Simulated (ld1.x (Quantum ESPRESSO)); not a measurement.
**Fr: generating and testing a PAW potential**

Task: generate the file, and judge it by its errors in other configurations, its logarithmic derivatives, its ghosts and its cutoff.

The numbers are computed with ld1.x (Quantum ESPRESSO) 7.5 (PBEsol, scalar-relativistic, spin-unpolarised reference atom).

## (1) Settings

The settings as typed:

* element: francium (Fr, Z = 87)
* type: PAW
* frozen core: [Xe] 4f14 5d10
* valence charge: 9
* reference configuration: 6s2 6p6 7s1 7p0
* partial waves: 6s (bound): rcut 2.70, rcutus 3.05 bohr; 7s (bound): rcut 2.70, rcutus 3.05 bohr; 6p (bound): rcut 3.60, rcutus 4.25 bohr; 7p (bound, empty): rcut 3.60, rcutus 4.25 bohr; 6d channel at 0.05 Ry: rcut 4.00, rcutus 4.75 bohr
* local potential: all-electron potential smoothed inside 3.55 bohr (lloc = -1)
* core correction: Bessel-smoothed model core inside 1.65 bohr
* augmentation charge: BG, radius 2.65 bohr

The outer shells as boxes (Hund's rule for the drawing; the calculation is spin-unpolarised):

```
[Xe] core
4f [↑↓][↑↓][↑↓][↑↓][↑↓][↑↓][↑↓]
5d [↑↓][↑↓][↑↓][↑↓][↑↓]
6s [↑↓]
6p [↑↓][↑↓][↑↓]
7s [↑ ]
7p [  ][  ][  ]
```

## (2) The generation run

Fr.in reads:

```
 &input
   title='Fr', zed=87., rel=1, dft='PBESOL', iswitch=3,
   config='[Rn] 6d-2 7s1 7p0',
   nld=3, rlderiv=5.15, eminld=-4.0, emaxld=5.0, deld=0.02
 /
 &inputp
   pseudotype=3, lpaw=.true., tm=.true., lloc=-1, rcloc=3.55,
   nlcc=.true., new_core_ps=.true., rcore=1.65,
   which_augfun='BG', rmatch_augfun=2.65,
   file_pseudopw='Fr.UPF', file_wfcaegen='ae.wfc', file_wfcncgen='nc.wfc', file_beta='beta', file_chi='chi', file_wfcusgen='us.wfc'
 /
5
6S  1  0   2.00   0.00  2.70  3.05  0.0
7S  2  0   1.00   0.00  2.70  3.05  0.0
6P  2  1   6.00   0.00  3.60  4.25  0.0
7P  3  1   0.00   0.00  3.60  4.25  0.0
6D  3  2  -2.00   0.05  4.00  4.75  0.0
 &test
   configts(1)='6s2 6p6 7s1 7p0'
 /
```

Command:

```console
$ ld1.x < Fr.in > Fr.out
```

Output in Fr.out (without the banner and most projector matrices):

```text
     Program LD1 v.7.5

     !!!!!!!!!!!!!!!!!!! WARNING !!!!!!!!!!!!!!!!!!!!!!!
     Message from routine ld1_readin:
     US requires at least two energies per channel 6D
     !!!!!!!!!!!!!!!!!!!!!!!!!!!!!!!!!!!!!!!!!!!!!!!!!!!
     --------------------------- All-electron run ----------------------------

     Fr
     scalar relativistic calculation

     atomic number is 87.00
     dft =PBESOL   lsd =0 sic =0 latt =0  beta=0.20 tr2=1.0E-14
     Exchange-correlation= PBESOL
                           (   1   4  10   8   0   0   0)
     mesh =1287 r(mesh) = 100.39294 a.u. xmin = -7.00 dx = 0.01250
     1 Ry =  13.60569312 eV, c = 137.03599908

     n l     nl                  e(Ry)          e(Ha)          e(eV)
     1 0     1S 1( 2.00)     -7451.7840     -3725.8920   -101386.6864
     2 0     2S 1( 2.00)     -1363.2261      -681.6130    -18547.6355
     2 1     2P 1( 6.00)     -1151.9427      -575.9714    -15672.9794
     3 0     3S 1( 2.00)      -336.2541      -168.1271     -4574.9704
     3 1     3P 1( 6.00)      -276.7403      -138.3701     -3765.2434
     4 0     4S 1( 2.00)       -81.3250       -40.6625     -1106.4828
     4 1     4P 1( 6.00)       -61.8541       -30.9270      -841.5672
     3 2     3D 1(10.00)      -220.7586      -110.3793     -3003.5732
     5 0     5S 1( 2.00)       -16.3012        -8.1506      -221.7893
     5 1     5P 1( 6.00)       -10.5473        -5.2736      -143.5033
     4 2     4D 1(10.00)       -40.8050       -20.4025      -555.1806
     6 0     6S 1( 2.00)        -2.0971        -1.0486       -28.5326
     5 2     5D 1(10.00)        -4.2346        -2.1173       -57.6147
     4 3     4F 1(14.00)       -17.9501        -8.9751      -244.2237
     6 1     6P 1( 6.00)        -0.8999        -0.4500       -12.2441
     7 0     7S 1( 1.00)        -0.1595        -0.0797        -2.1695
     7 1     7P 1( 0.00)        -0.0427        -0.0213        -0.5806

     final scf error:  6.1E-15 reached in  26 iterations

     Etot =  -48504.842411 Ry,  -24252.421205 Ha, -659942.000820 eV

     Ekin =   55887.821564 Ry,   27943.910782 Ha,  760392.549514 eV
     Encl = -121898.594603 Ry,  -60949.297301 Ha,-1658514.870292 eV
     Eh   =   18349.376926 Ry,    9174.688463 Ha,  249655.991458 eV
     Exc  =    -843.446298 Ry,    -421.723149 Ha,  -11475.671500 eV

     normalization and overlap integrals

     s(1S/1S) =  1.000000  <r> =   0.0148  <r2> =    0.0003  r(max) =   0.0090
     s(2S/2S) =  1.000000  <r> =   0.0622  <r2> =    0.0046  r(max) =   0.0528
     s(2P/2P) =  1.000000  <r> =   0.0572  <r2> =    0.0040  r(max) =   0.0443
     s(3S/3S) =  1.000000  <r> =   0.1605  <r2> =    0.0295  r(max) =   0.1491
     s(3P/3P) =  1.000000  <r> =   0.1635  <r2> =    0.0310  r(max) =   0.1491
     s(4S/4S) =  1.000000  <r> =   0.3502  <r2> =    0.1383  r(max) =   0.3317
     s(4P/4P) =  1.000000  <r> =   0.3752  <r2> =    0.1598  r(max) =   0.3531
     s(3D/3D) =  1.000000  <r> =   0.1484  <r2> =    0.0258  r(max) =   0.1220
     s(5S/5S) =  1.000000  <r> =   0.7495  <r2> =    0.6281  r(max) =   0.7023
     s(5P/5P) =  1.000000  <r> =   0.8475  <r2> =    0.8071  r(max) =   0.7859
     s(4D/4D) =  1.000000  <r> =   0.3915  <r2> =    0.1765  r(max) =   0.3576
     s(6S/6S) =  1.000000  <r> =   1.7607  <r2> =    3.4774  r(max) =   1.5826
     s(5D/5D) =  1.000000  <r> =   1.0345  <r2> =    1.2223  r(max) =   0.9018
     s(4F/4F) =  1.000000  <r> =   0.3972  <r2> =    0.1864  r(max) =   0.3156
     s(6P/6P) =  1.000000  <r> =   2.2575  <r2> =    5.7904  r(max) =   1.9330
     s(7S/7S) =  1.000000  <r> =   5.4863  <r2> =   34.3254  r(max) =   4.5795
     s(7P/7P) =  1.000000  <r> =   8.4940  <r2> =   83.0219  r(max) =   6.9178

     ------------------------ End of All-electron run ------------------------

     --------------------- Generating PAW atomic setup --------------------

      Generating local potential from pseudized AE potential:
      Matching radius rcloc =   3.5500

      Local pseudo, rcloc= 3.522 Estimated cut-off energy=     2.03 Ry

      Computing core charge for nlcc:

       r > 1.66 : true rho core
      Core charge pseudized with two Bessel functions
      Integrated core pseudo-charge :  14.42
      Wfc-us  6S rcutus= 3.032  Estimated cut-off energy=     6.13 Ry
      Wfc-us  7S rcutus= 3.032  Estimated cut-off energy=    12.41 Ry
      Wfc-us  6P rcutus= 4.302  Estimated cut-off energy=     4.75 Ry
      Wfc-us  7P rcutus= 4.302  Estimated cut-off energy=     8.90 Ry
      Wfc-us  6D rcutus= 4.755  Estimated cut-off energy=     5.07 Ry

     Required augmentation: BG   radius:    2.650000
     Message from routine us2paw:
     WARNING: using Bloechl style augmentation functions is not a good idea, as analytical overlap are not implemented in pwscf: use BESSEL or GAUSS instead.
     Message from routine us2paw:
     WARNING: using Bloechl style augmentation functions is not a good idea, as analytical overlap are not implemented in pwscf: use BESSEL or GAUSS instead.
     Message from routine us2paw:
     WARNING: using Bloechl style augmentation functions is not a good idea, as analytical overlap are not implemented in pwscf: use BESSEL or GAUSS instead.
     Message from routine us2paw:
     WARNING: using Bloechl style augmentation functions is not a good idea, as analytical overlap are not implemented in pwscf: use BESSEL or GAUSS instead.
     [... 1 repeated line left out ...]
     WARNING: using Bloechl style augmentation functions is not a good idea, as analytical overlap are not implemented in pwscf: use BESSEL or GAUSS instead.
     [... 1 repeated line left out ...]
     WARNING: using Bloechl style augmentation functions is not a good idea, as analytical overlap are not implemented in pwscf: use BESSEL or GAUSS instead.
     [... 1 repeated line left out ...]
     WARNING: using Bloechl style augmentation functions is not a good idea, as analytical overlap are not implemented in pwscf: use BESSEL or GAUSS instead.
     [... 1 repeated line left out ...]
     WARNING: using Bloechl style augmentation functions is not a good idea, as analytical overlap are not implemented in pwscf: use BESSEL or GAUSS instead.
     [... 1 repeated line left out ...]
     WARNING: using Bloechl style augmentation functions is not a good idea, as analytical overlap are not implemented in pwscf: use BESSEL or GAUSS instead.
     [... 1 repeated line left out ...]
     WARNING: using Bloechl style augmentation functions is not a good idea, as analytical overlap are not implemented in pwscf: use BESSEL or GAUSS instead.
     [... 1 repeated line left out ...]
     WARNING: using Bloechl style augmentation functions is not a good idea, as analytical overlap are not implemented in pwscf: use BESSEL or GAUSS instead.
     [... 1 repeated line left out ...]
     WARNING: using Bloechl style augmentation functions is not a good idea, as analytical overlap are not implemented in pwscf: use BESSEL or GAUSS instead.
     [... 1 repeated line left out ...]
     WARNING: using Bloechl style augmentation functions is not a good idea, as analytical overlap are not implemented in pwscf: use BESSEL or GAUSS instead.
     [... 1 repeated line left out ...]
     WARNING: using Bloechl style augmentation functions is not a good idea, as analytical overlap are not implemented in pwscf: use BESSEL or GAUSS instead.
     [... 1 repeated line left out ...]
     WARNING: using Bloechl style augmentation functions is not a good idea, as analytical overlap are not implemented in pwscf: use BESSEL or GAUSS instead.
     [... 1 repeated line left out ...]
     WARNING: using Bloechl style augmentation functions is not a good idea, as analytical overlap are not implemented in pwscf: use BESSEL or GAUSS instead.
     [... 1 repeated line left out ...]
     WARNING: using Bloechl style augmentation functions is not a good idea, as analytical overlap are not implemented in pwscf: use BESSEL or GAUSS instead.
     [... 1 repeated line left out ...]
     WARNING: using Bloechl style augmentation functions is not a good idea, as analytical overlap are not implemented in pwscf: use BESSEL or GAUSS instead.
     [... 1 repeated line left out ...]
     WARNING: using Bloechl style augmentation functions is not a good idea, as analytical overlap are not implemented in pwscf: use BESSEL or GAUSS instead.
     [... 1 repeated line left out ...]
     WARNING: using Bloechl style augmentation functions is not a good idea, as analytical overlap are not implemented in pwscf: use BESSEL or GAUSS instead.
     [... 1 repeated line left out ...]
     WARNING: using Bloechl style augmentation functions is not a good idea, as analytical overlap are not implemented in pwscf: use BESSEL or GAUSS instead.
     [... 1 repeated line left out ...]
     WARNING: using Bloechl style augmentation functions is not a good idea, as analytical overlap are not implemented in pwscf: use BESSEL or GAUSS instead.
     [... 1 repeated line left out ...]
     WARNING: using Bloechl style augmentation functions is not a good idea, as analytical overlap are not implemented in pwscf: use BESSEL or GAUSS instead.
     [... 1 repeated line left out ...]
     WARNING: using Bloechl style augmentation functions is not a good idea, as analytical overlap are not implemented in pwscf: use BESSEL or GAUSS instead.
     [... 1 repeated line left out ...]
     WARNING: using Bloechl style augmentation functions is not a good idea, as analytical overlap are not implemented in pwscf: use BESSEL or GAUSS instead.
     Gaussians generated with zeta:     4.307583

     Estimated PAW energy = -873.109671 Ryd

     The PAW screened D coefficients
     0.56648     0.70514     0.00000     0.00000     0.00000
     0.70514     0.28770     0.00000     0.00000     0.00000
     0.00000     0.00000    -0.55043     0.18504     0.00000
     0.00000     0.00000     0.18504     0.06490     0.00000
     0.00000     0.00000     0.00000     0.00000     0.00046

     The PAW descreened D coefficients (US)
    -0.61557    -1.08111     0.00000     0.00000     0.00000
    -1.08111    -0.88641     0.00000     0.00000     0.00000
     0.00000     0.00000     3.65577    -1.16222     0.00000
     0.00000     0.00000    -1.16222    -1.84039     0.00000
     0.00000     0.00000     0.00000     0.00000     0.32690

     ------------------- End of pseudopotential generation -------------------

     [... the all-electron block is printed once more ...]


     Computing logarithmic derivative in   5.15703
     Computing logarithmic derivative in   5.15703
     Computing the partial wave expansion
     R is outside the sphere for l=    0 j= 0.00
     R is outside the sphere for l=    0 j= 0.00
     R is outside the sphere for l=    1 j= 0.00
     R is outside the sphere for l=    1 j= 0.00
     R is outside the sphere for l=    2 j= 0.00

     ---------------------- Testing the pseudopotential ----------------------

     Fr
     scalar relativistic calculation

     atomic number is 87.00   valence charge is  9.00
     dft = SLA  PW   PSX  PSC   lsd =0 sic =0 latt =0  beta=0.20 tr2=1.0E-14
     mesh =1287 r(mesh) = 100.39294 xmin = -7.00 dx = 0.01250

     n l     nl             e AE (Ry)        e PS (Ry)    De AE-PS (Ry)
     1 0     6S   1( 2.00)       -2.09711       -2.09710       -0.00001
     2 1     6P   1( 6.00)       -0.89992       -0.89992        0.00000
     2 0     7S   1( 1.00)       -0.15946       -0.15945       -0.00000
     3 1     7P   1( 0.00)       -0.04267       -0.04267       -0.00000

     eps = 9.2E-15  iter = 20

     Etot =  -48504.842411 Ry,  -24252.421205 Ha, -659942.000820 eV
     Etotps =  -873.109667 Ry,    -436.554834 Ha,  -11879.262198 eV

     Ekin =      86.093279 Ry,      43.046639 Ha,    1171.358730 eV
     Encl =    -146.306815 Ry,     -73.153408 Ha,   -1990.605632 eV
     Ehrt =      30.550121 Ry,      15.275061 Ha,     415.655573 eV
     Ecxc =    -843.446252 Ry,    -421.723126 Ha,  -11475.670868 eV
     (Ecc =     -25.053592 Ry,     -12.526796 Ha,    -340.871485 eV)

     ---------------------- End of pseudopotential test ----------------------
```

Run time: 1.9 s. Hardware: 1 thread of Intel Xeon 6975P-C, shared host. This counts the later configuration tests of the new file too.

All-electron and pseudo partial waves u(r) = r·R(r), from the program's wave files:

```tsv
r (bohr)	7p AE	7p PS	7s AE	7s PS
0.238	0.0405	0.0234	0.0778	0.2010
0.475	-0.0276	0.0887	-0.0834	0.3678
0.712	-0.0800	0.1830	-0.0997	0.4757
0.950	-0.0155	0.2881	0.0649	0.5122
1.188	0.0677	0.3834	0.1869	0.4785
1.425	0.1229	0.4507	0.2150	0.3897
1.662	0.1443	0.4783	0.1721	0.2677
1.900	0.1383	0.4619	0.0894	0.1341
2.137	0.1136	0.4054	-0.0079	0.0078
2.375	0.0775	0.3186	-0.1052	-0.1025
2.612	0.0358	0.2161	-0.1934	-0.1939
2.850	-0.0083	0.1114	-0.2693	-0.2694
3.088	-0.0521	0.0166	-0.3314	-0.3314
3.325	-0.0939	-0.0615	-0.3800	-0.3800
3.562	-0.1332	-0.1218	-0.4169	-0.4169
3.800	-0.1697	-0.1673	-0.4434	-0.4434
4.037	-0.2028	-0.2027	-0.4611	-0.4611
4.275	-0.2330	-0.2330	-0.4715	-0.4715
4.512	-0.2600	-0.2600	-0.4759	-0.4759
4.750	-0.2841	-0.2841	-0.4753	-0.4753
4.988	-0.3053	-0.3053	-0.4706	-0.4706
5.225	-0.3235	-0.3235	-0.4625	-0.4625
5.462	-0.3391	-0.3391	-0.4515	-0.4515
5.700	-0.3519	-0.3519	-0.4381	-0.4381
5.938	-0.3621	-0.3621	-0.4229	-0.4229
6.175	-0.3698	-0.3698	-0.4062	-0.4062
```

## (3) Transferability test

Fr.test.in reads:

```
 &input
   title='Fr', zed=87., rel=1, dft='PBESOL', iswitch=2,
   config='[Rn] 6d-2 7s1 7p0'
 /
 &test
   file_pseudo='Fr.UPF', nconf=6,
   configts(1)='6s2 6p6 7s1 7p0',
   configts(2)='6s2 6p6 7s0 7p0',
   configts(3)='6s2 6p6 7s0.5 7p0',
   configts(4)='6s2 6p6 7s0 7p1',
   configts(5)='6s2 6p5 7s1 7p0',
   configts(6)='6s1 6p6 7s1 7p0'
 /
```

Command:

```console
$ ld1.x < Fr.test.in > Fr.test.out
```

Fr.test.out, the pseudopotential blocks:

```text
     ---------------------- Testing the pseudopotential ----------------------

     Fr
     scalar relativistic calculation

     atomic number is 87.00   valence charge is  9.00
     dft =SLA  PW   PSX  PSC   lsd =0 sic =0 latt =0  beta=0.20 tr2=1.0E-14
     mesh =1287 r(mesh) = 100.39294 xmin = -7.00 dx = 0.01250

     n l     nl             e AE (Ry)        e PS (Ry)    De AE-PS (Ry)
     1 0     6S   1( 2.00)       -2.09711       -2.09710       -0.00001
     2 1     6P   1( 6.00)       -0.89992       -0.89992        0.00000
     2 0     7S   1( 1.00)       -0.15946       -0.15945       -0.00000
     3 1     7P   1( 0.00)       -0.04267       -0.04267       -0.00000

     eps = 7.8E-15  iter = 20

     Etot =  -48504.842411 Ry,  -24252.421205 Ha, -659942.000817 eV
     Etotps =  -873.109669 Ry,    -436.554834 Ha,  -11879.262214 eV

     Ekin =      86.093243 Ry,      43.046621 Ha,    1171.358244 eV
     Encl =    -146.306782 Ry,     -73.153391 Ha,   -1990.605172 eV
     Ehrt =      30.550120 Ry,      15.275060 Ha,     415.655563 eV
     Ecxc =    -843.446250 Ry,    -421.723125 Ha,  -11475.670849 eV
     (Ecc =     -25.053592 Ry,     -12.526796 Ha,    -340.871485 eV)

     ---------------------- End of pseudopotential test ----------------------
```

5 tests gave no usable energy difference (6s2 6p6 7s0 7p0; 6s2 6p6 7s0.5 7p0; 6s2 6p6 7s0 7p1; 6s2 6p5 7s1 7p0; others); the test run stopped with "negative rho".

## (4) Does it scatter like the atom?

Taken from the files of the generation run. The phase is arctan(r·u′/u) with u = r·R, unwrapped, with energies in Ry. A pole is an energy at which the radial function vanishes at the test radius. The pseudo phase is shifted by a multiple of π to meet the all-electron one at the reference energy. Levels narrower than the energy grid can be missing from the poles. Left out: s, p, where the overlap operator is not positive , so their phases aren't trusted. The last column is the largest difference on the grid between −1 and +1 Ry.

| channel | radius (bohr) | reference (Ry) | poles AE | poles PS | window around the reference with phases within 0.05 rad (Ry) | largest difference near zero (rad) |
| --- | --- | --- | --- | --- | --- | --- |
| d | 5.16 | 0.05 | 0.28, 2.00, 4.80 | 0.01, 0.34, 3.64 | 0.0 to 0.3 | 3.143 |

Phases (rad) along the scan:

```tsv
E (Ry)	d AE	d PS
-4.00	1.474	4.615
-3.52	1.467	4.609
-3.04	1.459	4.601
-2.56	1.449	4.591
-2.08	1.435	4.578
-1.60	1.416	4.559
-1.12	1.385	4.528
-0.64	1.319	4.463
-0.16	0.975	4.089
0.32	-1.612	-1.556
0.80	-2.100	-1.764
1.28	-4.415	-2.110
1.76	-4.662	-4.022
2.24	-4.755	-4.513
2.72	-4.867	-4.625
3.20	-5.625	-4.678
3.68	-7.645	-4.715
4.16	-7.785	-4.747
4.64	-7.840	-4.787
```

## (5) Plane-wave convergence, by spherical Bessel functions

This step uses the generator's waves and projectors in a separate script. Basis: spherical Bessel functions vanishing at 20 bohr, q² up to the cutoff; potential fixed at the reference.

No cutoffs are read. The overlap operator is not positive in s, p (lowest eigenvalue -5.208), so the test is not defined there. The ghost test is not conclusive.

## (6) Outcome

| quantity | value |
| --- | --- |
| cutoffs | not determined |
| bound ghosts | not determined |
| configuration tests | no usable energy difference |
| largest phase difference near zero energy, channels read | 3.143 rad |
| lowest eigenvalue of the overlap (Bessel basis) | -5.208 (p) |

In words: The overlap operator is not positive definite in s, p, so a plane-wave run would break down once the basis is large enough. The test run broke off, so later configurations gave nothing; no test gave an energy difference. No cutoffs are read. Ghosts could not be judged. Near zero energy the largest phase difference among the channels read is 3.14 rad, in the d channel. A step near π is an extra or missing state, not a misfit of shape. All of this concerns the isolated atom, not yet a solid.
